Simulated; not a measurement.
# LiH2ClO: the cost of one run

Program: an electronic-structure code. Level of theory: DFT, PBE, plane-wave PAW, default files, scalar-relativistic, as far as a step names no other. These are calculated values, not measurements.

### 1 The system as given

Symmetry: Cmcm, No. 63, orthorhombic system. Conventional cell: a = 7.583 Å, b = 7.681 Å, c = 7.623 Å, α = 90.00°, β = 90.00°, γ = 90.00°. Li (site symmetry m2m) has 2 O at 1.99 Å and 2 Cl at 2.56 Å as nearest neighbours. Around Li (site symmetry 2/m) lie 2 O at 2.04 Å and 4 Cl at 2.63 Å. H (site symmetry 1) has 1 O at 0.84 Å as nearest neighbours. Around Cl (site symmetry m) lie 2 H at 2.37 Å and 3 Li at 2.56 to 2.63 Å. O (site symmetry m) has 2 H at 0.84 Å as nearest neighbours.

Coordinates:

```cif
data_structure
_symmetry_space_group_name_H-M 'Cmcm'
_symmetry_Int_Tables_number 63
_cell_length_a 7.5835
_cell_length_b 7.6807
_cell_length_c 7.6235
_cell_angle_alpha 90.000
_cell_angle_beta 90.000
_cell_angle_gamma 90.000
_cell_volume 444.04
loop_
_atom_site_label
_atom_site_type_symbol
_atom_site_symmetry_multiplicity
_atom_site_Wyckoff_symbol
_atom_site_fract_x
_atom_site_fract_y
_atom_site_fract_z
_atom_site_occupancy
Li1 Li 4 c 0.50000 0.81440 0.25000 1
Li2 Li 4 a 0.00000 0.00000 0.50000 1
H1 H 16 h 0.59060 0.80390 0.55720 1
Cl1 Cl 8 g 0.23783 0.02352 0.25000 1
O1 O 8 f 0.50000 0.76505 0.50602 1
```

### 2 First run, atoms as given

File input.yaml:

```yaml
crystal:
  lattice:
    - [3.79175, -3.84035, 0.0]
    - [3.79175, 3.84035, 0.0]
    - [0.0, 0.0, 7.6235]
  atoms:
    - { symbol: Li, position: [0.6856, 0.3144, 0.25] }
    - { symbol: Li, position: [0.3144, 0.6856, 0.75] }
    - { symbol: Li, position: [0.0, 0.0, 0.5] }
    - { symbol: Li, position: [0.0, 0.0, 0.0] }
    - { symbol: H, position: [0.7867, 0.3945, 0.5572] }
    - { symbol: H, position: [0.2133, 0.6055, 0.0572] }
    - { symbol: H, position: [0.3945, 0.7867, 0.4428] }
    - { symbol: H, position: [0.6055, 0.2133, 0.9428] }
    - { symbol: H, position: [0.2133, 0.6055, 0.4428] }
    - { symbol: H, position: [0.7867, 0.3945, 0.9428] }
    - { symbol: H, position: [0.6055, 0.2133, 0.5572] }
    - { symbol: H, position: [0.3945, 0.7867, 0.0572] }
    - { symbol: Cl, position: [0.21431, 0.261358, 0.25] }
    - { symbol: Cl, position: [0.78569, 0.738642, 0.75] }
    - { symbol: Cl, position: [0.261358, 0.21431, 0.75] }
    - { symbol: Cl, position: [0.738642, 0.78569, 0.25] }
    - { symbol: O, position: [0.73495, 0.26505, 0.50602] }
    - { symbol: O, position: [0.26505, 0.73495, 0.00602] }
    - { symbol: O, position: [0.26505, 0.73495, 0.49398] }
    - { symbol: O, position: [0.73495, 0.26505, 0.99398] }
kpoints:
  mp_grid: { grid: [4, 4, 3] }
scf:
  occupations: { method: fermi_dirac, width: 0.02 }
hamiltonian:
  xc: pbe
  pseudopotentials: { kind: paw }
output:
  forces: true
  stress: true
  populations: true
  efg:
    quadrupole_moments_barn: { Li: -0.0401, H: 0.00285783, Cl: -0.08112, O: -0.02558 }
    contact_densities: true
```

Run with:

```sh
> dft run input.yaml --threads 1 --pin off --max-ram 2560MiB --backend cpu --events-out ev --progress --plain --runs-dir out
```

Q: Estimate wall time and peak memory on 1 thread of Arm Neoverse V1, shared host.

About 18 s, with a peak of 0.51 GiB.
